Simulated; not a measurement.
**Monolayer Hf2NO2 (M2XT2-fcc type, a generated structure): simulated STM**

Aim: relax monolayer Hf2NO2 (M2XT2-fcc type, a generated structure), then simulate its STM images at several biases.

Method: DFT PBE+D3(BJ), scalar-relativistic, plane waves, PAW.

### 1 The starting structure

It takes space group P-3m1 (No. 164, trigonal). The conventional cell has a = 3.245 Å, b = 3.245 Å, c = 22.181 Å, α = 90.00°, β = 90.00°, γ = 120.00°. Hf (site symmetry 3m) has 3 O at 2.27 Å and 3 N at 2.28 Å as nearest neighbours. Around N (site symmetry -3m) lie 6 Hf at 2.28 Å. O (site symmetry 3m) has 3 Hf at 2.27 Å as nearest neighbours.

Structure file:

```cif
data_structure
_symmetry_space_group_name_H-M 'P 1'
_symmetry_Int_Tables_number 1
_cell_length_a 3.2447
_cell_length_b 3.2447
_cell_length_c 22.1808
_cell_angle_alpha 90.000
_cell_angle_beta 90.000
_cell_angle_gamma 120.000
_cell_volume 202.24
loop_
_atom_site_label
_atom_site_type_symbol
_atom_site_fract_x
_atom_site_fract_y
_atom_site_fract_z
_atom_site_occupancy
Hf1 Hf 0.33333 0.66667 0.55899 1
Hf2 Hf 0.66667 0.33333 0.44101 1
N1 N 0.00000 0.00000 0.50000 1
O1 O 0.66667 0.33333 0.61679 1
O2 O 0.33333 0.66667 0.38321 1
```

Free-standing sheet.

### 2 Relaxing the sheet and its cell in the plane

File input.yaml:

```yaml
crystal:
  lattice:
    - [3.2447, 0.0, 0.0]
    - [-1.62235, 2.80999263, 0.0]
    - [0.0, 0.0, 22.1807788498]
  atoms:
    - { symbol: Hf, position: [0.33333333, 0.66666667, 0.5589872308] }
    - { symbol: Hf, position: [0.66666667, 0.33333333, 0.4410127692] }
    - { symbol: "N", position: [0.0, 0.0, 0.5] }
    - { symbol: O, position: [0.66666667, 0.33333333, 0.6167853231] }
    - { symbol: O, position: [0.33333333, 0.66666667, 0.3832146769] }
basis:
  ecutwfc: 420.0
  fft_grid_basis: typed
kpoints:
  mp_grid: { grid: [12, 12, 1] }
hamiltonian:
  xc: pbe
  dispersion: d3bj
scf:
  occupations: { method: gaussian, width: 0.05 }
output:
  forces: true
  eigenvalues: true
  stress: true
efield:
  axis: 3
  dipole_correction: true
  ramp_width: 0.04
relax:
  adjacent_minimum: "off"
  f_tol: 0.02
  max_steps: 60
  cell: { fix: [c, alpha, beta], stress_tol: 0.05 }
```

Command:

```bash
dft run input.yaml --threads 1 --pin off --max-ram 2211MiB --backend cpu --events-out ev --progress --plain --runs-dir out
```

The program printed, shortened:

```text
Warning: RAYON_NUM_THREADS=1 ignored (pool sized by the plan → 1); use --threads N
[...]
Pseudopotentials: kind: paw
Pseudopotential: Hf, paw, valence charge 26, recommended cutoff 420 eV (normal), Hf.paw
Pseudopotential: N, paw, valence charge 5, recommended cutoff 420 eV (normal), N.paw
Pseudopotential: O, paw, valence charge 6, recommended cutoff 420 eV (normal), O.paw
Functional definition: PBE
[...]
Crystal: 5 atoms, lattice volume = 202.235 Å³
Basis set: ecut = 420 eV, 4035 PW (Γ), exchange–correlation on 48×48×300 points (8 copies of the dense FFT grid, shifted against one another)
Bands: 42, of which v1, the nominal top of the filled ones, is band 35 counted from 1 (34 counted from 0)
Symmetry: 6 space group operations
k-points: 19 of 144 (time reversal used)
[...]
SCF iter   1: F=—  HF=-32968.916009 eV  |F-HF|=—  |Δ(HF+E_count)|=         —  Δρ=2.47e-3  dr2=1.36e-2  ethr=1.77e-3  p=0.000 e·Å  D=8.42e-14 V/Å  ΔV_dip=-0.00 eV  dr2_dipole=4.13e-9  V_vac-E_F(+/−)=7.09/7.09 eV  ⟨swp⟩=8.2  Hψ=3522  notcnv=0  defer=6
[...]
relax step   1: F+E_penalty+E_count = -32968.92030901 eV  Δ(F+E_penalty+E_count) = +0.000e0 eV  max|allowed force component| = 4.022e0 eV/Å  Δτ_max = 0.0000 Å  P = -5.882 GPa  Ω = 202.235 Å³  fix = [c, alpha, beta]  reactions: c -7.692 GPa  (7 SCF iters, dr2 threshold 1.00e-7 eV, accepted)
[...]
Work function:   Φ+ = 4.5478 eV   Φ− = 4.5478 eV
Levels:          The Fermi level and band energies are counted from a zero that moves with the ramp; work functions are not
[...]
--- Forces (eV/Å), atoms counted from 1 ---
  atom   1  Hf    -0.00000000    -0.00000000     0.01891327
  atom   2  Hf     0.00000000     0.00000000    -0.01891288
  atom   3  N      0.00000000     0.00000000    -0.00000091
  atom   4  O      0.00000000    -0.00000000    -0.01412650
  atom   5  O     -0.00000000     0.00000000     0.01412709
[...]
--- Stress (GPa, compression-positive) ---
       -0.040857      -0.000000      -0.000000
        0.000000      -0.040857      -0.000000
        0.000000      -0.000000      -0.018191
  P = ⅓ Tr σ = -0.0333 GPa (-0.333 kbar)
--- Band table (eV; the first three rows and the last of 19) ---
[...]
--- Relaxed structure (5 steps of the walk, 4 accepted, 1 SCFs on fresh bases) ---
  F+E_penalty+E_count = -32970.20178600 eV   max|allowed force component| = 1.891e-2 eV/Å   (the final SCF, on the basis selected at the relaxed cell)
  cell:  # Å, volume = 198.4652 Å³
    - [3.2143153355129526, 2.271197562360425e-33, -5.676709185244402e-82]
    - [-1.6071576677564763, 2.7836787363281186, 1.854164023562117e-82]
    - [-3.880600085681061e-81, -7.768743993991335e-82, 22.1807788498]
  atoms:
    - { symbol: Hf, position: [0.3333333333333333, 0.6666666666666666, 0.5602007980423896] }
    - { symbol: Hf, position: [0.6666666666666666, 0.3333333333333333, 0.43979920118701576] }
    - { symbol: N, position: [2.1865025161105317e-24, 1.9304292787472445e-34, 0.500000002494986] }
    - { symbol: O, position: [0.6666666666666666, 0.3333333333333333, 0.6049119874292301] }
    - { symbol: O, position: [0.3333333333333333, 0.6666666666666666, 0.39508801084637796] }
```

Run time: 92 s. Hardware: 1 thread of Arm Neoverse V2, shared host; peak memory 0.47 GiB.

The steps of the relaxation:

| step | E - E(step 1) (eV/cell) | largest force component (eV/Å) |
| --- | --- | --- |
| 1 | 0.0000 | 4.0216 |
| 2 | -1.1367 | 1.7293 |
| 3 | -1.1165 | 1.0496 |
| 4 | -1.2853 | 0.1126 |
| 5 | -1.2855 | 0.0181 |
| 6 | -1.2815 | 0.0189 |

Step 1 is the start. Step 6 repeats the geometry before it on a plane-wave basis chosen anew for that cell, so its energy need not be comparable with the rows above. Step 3 was tried and not accepted.

|  | before | after | change |
| --- | --- | --- | --- |
| a (Å) | 3.245 | 3.214 | -0.9 % |
| b (Å) | 3.245 | 3.214 | -0.9 % |
| γ (°) | 120.00 | 120.00 | +0.0 % |
| thickness between outer atoms (Å) | 5.181 | 4.654 | -10.2 % |

A dipole layer in the vacuum cancels the field that periodic copies would set up if the slab's two faces differ.

From the log: work function 4.55 eV.

### 3 The cell for the images

Clean surface before relaxation. Layers, bottom to top:

```tsv
plane	atoms per cell	height over the lowest (Å)
1	O	0.00
2	Hf	0.99
3	N	2.33
4	Hf	3.66
5	O	4.65
```

### 4 Relaxing the atoms

File input.yaml:

```yaml
crystal:
  lattice:
    - [3.2143153355, 0.0, 0.0]
    - [-1.6071576678, 2.7836787363, 0.0]
    - [0.0, 0.0, 21.654059222]
  atoms:
    - { symbol: Hf, position: [0.3333333333, 0.6666666667, 0.5616651406] }
    - { symbol: Hf, position: [0.6666666667, 0.3333333333, 0.4383348603] }
    - { symbol: "N", position: [0.0, 0.0, 0.5000000034] }
    - { symbol: O, position: [0.6666666667, 0.3333333333, 0.607463898] }
    - { symbol: O, position: [0.3333333333, 0.6666666667, 0.392536102] }
basis:
  ecutwfc: 420.0
  fft_grid_basis: typed
kpoints:
  mp_grid: { grid: [9, 9, 1] }
hamiltonian:
  xc: pbe
  dispersion: d3bj
scf:
  occupations: { method: gaussian, width: 0.05 }
output:
  forces: true
  eigenvalues: true
efield:
  axis: 3
  dipole_correction: true
  ramp_width: 0.04
relax:
  adjacent_minimum: "off"
  f_tol: 0.04
  max_steps: 40
```

Command:

```bash
dft run input.yaml --threads 1 --pin off --max-ram 2211MiB --backend cpu --events-out ev --progress --plain --runs-dir out
```

The program printed:

```text
Warning: RAYON_NUM_THREADS=1 ignored (pool sized by the plan → 1); use --threads N
Engine: dft, aarch64-unknown-linux-gnu
[... 5 set-up lines as earlier in the session ...]
  parameter kappa = 0.804
  parameter beta = 0.06672455060314922
  exchange = pbe_x(kappa = kappa, mu = beta*pi^2/3)
  correlation = pbe_c(beta = beta)
Crystal: 5 atoms, lattice volume = 193.752 Å³
Basis set: ecut = 420 eV, 3841 PW (Γ), exchange–correlation on 48×48×300 points (8 copies of the dense FFT grid, shifted against one another)
Bands: 42, of which v1, the nominal top of the filled ones, is band 35 counted from 1 (34 counted from 0)
[... 1 set-up line as earlier in the session ...]
k-points: 12 of 81 (time reversal used)
Non-local potential: Hf, projectors of the file, l = 0: 3, l = 1: 2, l = 2: 2, l = 3: 3
Non-local potential: N, projectors of the file, l = 0: 2, l = 1: 2, l = 2: 1
Non-local potential: O, projectors of the file, l = 0: 2, l = 1: 2, l = 2: 1
PAW form: soft (Blöchl's): semilocal exchange-correlation on the pseudo side does not see the compensation charge
PAW one-centre angular grid: Hf, 590 points (default); XC on 64 Gauss nodes
PAW one-centre angular grid: N, 110 points (default); XC on 64 Gauss nodes
PAW one-centre angular grid: O, 110 points (default); XC on 64 Gauss nodes
Initial density: superposition of atomic densities (neutral atoms: chi_scale 0, normalization atom), corrected by the library's trained network
Initial wavefunctions: pseudopotential atomic-orbital guess
Functional: x = pbe(κ = 0.804, μ = 0.2195149727645171), c = pbe(β = 0.06672455060314922)
SCF iter   1: F=—  HF=-32970.216343 eV  |F-HF|=—  |Δ(HF+E_count)|=         —  Δρ=2.46e-3  dr2=1.50e-2  ethr=1.77e-3  p=-0.000 e·Å  D=-9.12e-9 V/Å  ΔV_dip=0.00 eV  dr2_dipole=1.44e-7  V_vac-E_F(+/−)=5.12/5.12 eV  ⟨swp⟩=8.0  Hψ=2204  notcnv=0  defer=1
efield: sawtooth ramp at fractional position 0.9800 (placed from the atoms, in the widest stretch of the axis that holds none; the zero of the levels goes with the place), width 0.0400; the density the first Hamiltonian is built on has a dipole p = -0.000 e·Å; the dipole correction subtracts the counter field D = -9.12e-9 V/Å, which shifts the + side's vacuum level by +0.00 eV against the − side's; the planar-averaged density in the ramp window peaks in size at 3.3e-6 e/Å³
preconditioner: auto → LDOS  [insulator: Δε(μ)=0.170 eV  Ē_g=17.930 eV  σ=0.050 eV  W_gap=0.62  n_scr=32 (ndim 8)  ℏωp=21.5 eV  f_vac=0.678  D(μ)=3.18/eV (n_scr^D=10)  ε∞_Penn≈2.4  β→1.0]
SCF iter   2: F=—  HF=-32970.219339 eV  |F-HF|=—  |Δ(HF+E_count)|=   3.00e-3  Δρ=1.47e-3  dr2=2.85e-3  ethr=2.17e-5  p=-0.000 e·Å  D=-2.26e-5 V/Å  ΔV_dip=0.00 eV  dr2_dipole=3.32e-8  V_vac-E_F(+/−)=4.66/4.66 eV  ⟨swp⟩=2.7  Hψ=1125  notcnv=0  defer=24
SCF iter   3: F=—  HF=-32970.218974 eV  |F-HF|=—  |Δ(HF+E_count)|=   3.65e-4  Δρ=5.68e-4  dr2=9.06e-4  ethr=4.13e-6  p=-0.000 e·Å  D=-1.75e-5 V/Å  ΔV_dip=0.00 eV  dr2_dipole=6.10e-9  V_vac-E_F(+/−)=4.68/4.68 eV  ⟨swp⟩=3.3  Hψ=1158  notcnv=0  defer=24
SCF iter   4: F=—  HF=-32970.218668 eV  |F-HF|=—  |Δ(HF+E_count)|=   3.07e-4  Δρ=2.62e-4  dr2=2.16e-4  ethr=1.31e-6  p=-0.000 e·Å  D=-9.98e-6 V/Å  ΔV_dip=0.00 eV  dr2_dipole=5.59e-9  V_vac-E_F(+/−)=4.67/4.67 eV  ⟨swp⟩=2.5  Hψ=964  notcnv=0  defer=24
iter 5 did not close the SCF: its close was put off for the readings that it lacked (scf_convergence_deferred on its scf_iter line)
SCF iter   5: F=-32970.218599 eV  HF=-32970.218631 eV  |F-HF|=3.14e-5  |Δ(HF+E_count)|=   3.71e-5  Δρ=7.25e-5  dr2=2.26e-5  ethr=3.13e-7  p=-0.000 e·Å  D=-5.84e-6 V/Å  ΔV_dip=0.00 eV  dr2_dipole=1.75e-9  V_vac-E_F(+/−)=4.66/4.66 eV  ⟨swp⟩=2.0  Hψ=865  notcnv=0  defer=24
SCF iter   6: F=-32970.218623 eV  HF=-32970.218623 eV  |F-HF|=4.42e-7  |Δ(HF+E_count)|=   7.50e-6  Δρ=2.09e-5  dr2=2.56e-6  ethr=3.28e-8  p=-0.000 e·Å  D=-3.14e-6 V/Å  ΔV_dip=0.00 eV  dr2_dipole=9.06e-10  V_vac-E_F(+/−)=4.65/4.65 eV  ⟨swp⟩=12.8  Hψ=2972  notcnv=0
SCF 1 converged in 6 iterations: F = -32970.218623 eV  dr2 = 2.56e-6
relax step   1: F+E_penalty+E_count = -32970.21862280 eV  Δ(F+E_penalty+E_count) = +0.000e0 eV  max|allowed force component| = 3.300e-3 eV/Å  Δτ_max = 0.0000 Å  (6 SCF iters, dr2 threshold 4.00e-5 eV, accepted)
Initial density: handed on by an earlier stage of this run
Initial wavefunctions: those handed on with the density
iter 1 solved again at ethr=3.69e-9 eV; its pass at ethr=3.10e-3 eV (dr2=2.54e-6 eV) is discarded
SCF iter   1: F=—  HF=-32970.218653 eV  |F-HF|=—  |Δ(HF+E_count)|=         —  Δρ=2.09e-5  dr2=2.54e-6  ethr=3.69e-9  p=-0.000 e·Å  D=-3.14e-6 V/Å  ΔV_dip=0.00 eV  dr2_dipole=9.15e-10  V_vac-E_F(+/−)=4.65/4.65 eV  ⟨swp⟩=1.0  Hψ=1296  notcnv=0
efield: sawtooth ramp at fractional position 0.9800 (handed on by an earlier solve), width 0.0400; the density the first Hamiltonian is built on has a dipole p = -0.000 e·Å; the dipole correction subtracts the counter field D = -3.14e-6 V/Å, which shifts the + side's vacuum level by +0.00 eV against the − side's; the planar-averaged density in the ramp window peaks in size at 1.2e-6 e/Å³
preconditioner: auto → LDOS  [insulator: Δε(μ)=0.167 eV  Ē_g=17.913 eV  σ=0.050 eV  W_gap=0.62  n_scr=32 (ndim 8)  ℏωp=21.5 eV  f_vac=0.679  D(μ)=3.18/eV (n_scr^D=10)  ε∞_Penn≈2.4  β→1.0]
SCF iter   2: F=—  HF=-32970.218624 eV  |F-HF|=—  |Δ(HF+E_count)|=   2.92e-5  Δρ=1.76e-5  dr2=5.44e-7  ethr=3.68e-9  p=-0.000 e·Å  D=-2.05e-6 V/Å  ΔV_dip=0.00 eV  dr2_dipole=4.00e-10  V_vac-E_F(+/−)=4.65/4.65 eV  ⟨swp⟩=2.0  Hψ=870  notcnv=0
SCF iter   3: F=—  HF=-32970.218624 eV  |F-HF|=—  |Δ(HF+E_count)|=   3.00e-7  Δρ=8.61e-6  dr2=2.86e-7  ethr=7.88e-10  p=-0.000 e·Å  D=-1.46e-6 V/Å  ΔV_dip=0.00 eV  dr2_dipole=1.73e-10  V_vac-E_F(+/−)=4.65/4.65 eV  ⟨swp⟩=2.1  Hψ=886  notcnv=0
SCF iter   4: F=-32970.218624 eV  HF=-32970.218624 eV  |F-HF|=2.60e-9  |Δ(HF+E_count)|=   3.00e-8  Δρ=1.29e-6  dr2=3.21e-9  ethr=1.45e-10  p=-0.000 e·Å  D=-7.69e-7 V/Å  ΔV_dip=0.00 eV  dr2_dipole=5.95e-11  V_vac-E_F(+/−)=4.65/4.65 eV  ⟨swp⟩=8.1  Hψ=2886  notcnv=0
SCF 2 converged in 4 iterations: F = -32970.218624 eV  dr2 = 3.21e-9
relax step   2: F+E_penalty+E_count = -32970.21862440 eV  Δ(F+E_penalty+E_count) = -1.606e-6 eV  max|allowed force component| = 4.233e-3 eV/Å  Δτ_max = 0.0000 Å  (4 SCF iters, accepted)
SCF converged after 4 iterations
Free energy (F): -32970.218624 eV
Harris-Foulkes:  -32970.218624 eV  (|F-HF|=2.60e-9)
Internal energy: -32970.214652 eV  (E = F + TS)
E sigma→0 (E₀):  -32970.216638 eV
Entropy (-TS):   -0.003972 eV (-0.794 meV/atom)
Fermi energy:    2.647856 eV
Dipole field:    D = 0.000010 V/Å  (p = 0.000010 e·Å, saw-weighted, corrected)
Work function:   Φ+ = 4.6506 eV   Φ− = 4.6508 eV
Levels:          The Fermi level and band energies are counted from a zero that moves with the ramp; work functions are not
--- Per-component energies (eV) ---
  E_band       = -1023.861054
  E_kinetic    = 1326.786069
  E_local      = -108063.237848  (includes V_loc(G=0)·N_el)
  E_nonlocal   = -2345.530307
  E_hartree    = 53049.425650
  E_xc         = -808.616263
  E_vxc        = -798.418730  (∫ρ·V_xc dr)
  E_paw        = -14297.973805  (= ΣΔE_a)
  E_vpaw       = 2757.688066  (= ΣTr[D̂ρ^β])
  E_aug_tail   = 0.005001  (compensation charges beyond the density's cutoff)
  E_efield     = 0.000000  (sawtooth field / dipole correction)
  E_vefield    = 0.000000  (∫n·V_field dr)
  E_ewald      = 38169.885997
  E_disp       = -0.959146  (pairwise vdW)
  E_smearing   = -0.003972  (= −TS)
  E_closure    = -0.000000  (closes the sum)
  Σ components = -32970.218624   (vs F -32970.218624, Δ=0.00e0)
--- Forces (eV/Å), atoms counted from 1 ---
  atom   1  Hf    -0.00000000    -0.00000000    -0.00124214
  atom   2  Hf     0.00000000     0.00000000     0.00126259
  atom   3  N     -0.00000000     0.00000000    -0.00001204
  atom   4  O     -0.00000000    -0.00000000     0.00422188
  atom   5  O      0.00000000     0.00000000    -0.00423410
  max |Σ_I F_I| component: 3.81e-6 eV/Å
--- Band table (eV; the first three rows and the last of 12) ---
  k-point 0: bands = ["-60.4721", "-60.4482", "-29.5324", "-29.1329", "-28.9537", "-28.9537", "-28.9189", "-28.9189", "-17.2717", "-17.0483", "-13.3549", "-10.3672", "-10.3672", "-10.3548", "-10.3385", "-10.3385", "-10.3320", "-10.3287", "-10.3022", "-10.3022", "-10.2840", "-10.2840", "-10.2614", "-10.2602", "-10.1842", "-4.9564", "-3.8812", "-3.8812", "-3.0094", "-3.0094", "-3.0012", "-1.0748", "-0.6205", "-0.6205", "3.3721", "3.3721", "3.4628", "5.0845", "5.2377", "5.2377", "5.9243", "6.3798"]
  k-point 1: bands = ["-60.4670", "-60.4443", "-29.5026", "-29.1610", "-29.0224", "-29.0039", "-28.9771", "-28.9319", "-17.1522", "-16.9835", "-13.3758", "-10.3621", "-10.3611", "-10.3508", "-10.3454", "-10.3346", "-10.3280", "-10.3111", "-10.3062", "-10.3039", "-10.2888", "-10.2851", "-10.2692", "-10.2684", "-10.2021", "-4.8728", "-3.8696", "-3.7489", "-3.2222", "-2.9338", "-2.7819", "-1.3686", "-0.8906", "-0.8283", "3.0523", "3.7589", "3.7612", "5.2000", "5.3537", "5.7592", "5.8113", "6.3079"]
  k-point 2: bands = ["-60.4536", "-60.4346", "-29.4311", "-29.3345", "-29.2426", "-29.0480", "-29.0323", "-28.9683", "-16.9041", "-16.8435", "-13.3589", "-10.3468", "-10.3457", "-10.3441", "-10.3340", "-10.3257", "-10.3218", "-10.3170", "-10.3078", "-10.3005", "-10.2962", "-10.2886", "-10.2848", "-10.2772", "-10.2373", "-4.7393", "-3.7739", "-3.4608", "-3.3850", "-2.8334", "-2.7790", "-2.0591", "-1.3292", "-0.8746", "2.4926", "4.2522", "4.5368", "5.4381", "5.7240", "5.8651", "6.6439", "6.9498"]
  k-point 11: bands = ["-60.4163", "-60.4162", "-29.5469", "-29.5469", "-29.4733", "-29.3219", "-29.1098", "-29.1098", "-16.5520", "-16.5519", "-13.0265", "-10.3488", "-10.3488", "-10.3264", "-10.3256", "-10.3256", "-10.3124", "-10.3124", "-10.3075", "-10.3041", "-10.2946", "-10.2946", "-10.2659", "-10.2658", "-10.2277", "-4.2084", "-4.2084", "-3.4656", "-3.4329", "-2.8868", "-2.3701", "-2.3701", "-1.7414", "-1.7414", "3.8413", "4.4107", "4.4107", "5.6521", "6.2501", "6.2501", "8.4866", "8.8776"]
--- Relaxed structure (2 steps of the walk, 2 accepted, 0 SCFs on fresh bases) ---
  F+E_penalty+E_count = -32970.21862440 eV   max|allowed force component| = 4.233e-3 eV/Å
  atoms:
    - { symbol: Hf, position: [0.33333333333333337, 0.6666666666666666, 0.5616651406000001] }
    - { symbol: Hf, position: [0.6666666666666665, 0.33333333333333337, 0.4383348603] }
    - { symbol: N, position: [0.0, 0.0, 0.5000000034000001] }
    - { symbol: O, position: [0.6666666666666665, 0.33333333333333337, 0.6074638980000001] }
    - { symbol: O, position: [0.33333333333333337, 0.6666666666666666, 0.392536102] }
```

It took 14 s on 1 thread of Arm Neoverse V2, shared host; peak memory 0.42 GiB.

Step by step:

| step | energy from step 1 (eV/cell) | largest force component (eV/Å) |
| --- | --- | --- |
| 1 | 0.0000 | 0.0033 |
| 2 | 0.0000 | 0.0042 |

Step 1 is the start.

Read from this run: work function 4.65 eV.

[end of part 1 of 2]
